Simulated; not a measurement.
# AlAs: the cost of one run

Computed with an electronic-structure code (DFT PBE, scalar-relativistic, plane waves, PAW, unless a step's input says otherwise).

## (1) The starting structure

It takes space group P2/m (No. 10, monoclinic). The conventional cell has a = 3.494 Å, b = 2.316 Å, c = 5.608 Å, α = 90.00°, β = 104.00°, γ = 90.00°. Around Al (site symmetry 2/m) lie 2 As at 1.75 Å. As (site symmetry 2/m) has 2 Al at 1.75 Å as nearest neighbours.

Structure file:

```
Al As
1.0
     3.49427    0.00000    0.00000
     0.00000    2.31596    0.00000
    -1.35692    0.00000    5.44106
Al As
1 1
Direct
  0.50000 0.00000 0.50000
  0.00000 0.00000 0.50000
```

The cell is invented: random cell by space group and Wyckoff sites (P2/m, No. 10). The dimensions are guesses.

## (2) A first look at the guess

The input, input.yaml:

```yaml
crystal:
  lattice:
    - [3.49426531, 0.0, 0.0]
    - [0.0, 2.31595569, 0.0]
    - [-1.35692122, 0.0, 5.44106005]
  atoms:
    - { symbol: Al, position: [0.5, 0.0, 0.5] }
    - { symbol: As, position: [0.0, 0.0, 0.5] }
basis:
  ecutwfc: 420
kpoints:
  mp_grid: { grid: [6, 8, 4] }
hamiltonian:
  xc: pbe
scf:
  occupations: { method: gaussian, width: 0.1 }
  lower_state_search: "off"
output:
  forces: true
  stress: true
  eigenvalues: true
```

Run with:

```
dft run input.yaml --threads 1 --pin off --max-ram 2560MiB --backend cpu --events-out ev --progress --plain --runs-dir out
```

Q: Estimate wall time and peak memory on 1 thread of Arm Neoverse V2, shared host.

About 2.5 s, with a peak of 0.31 GiB.
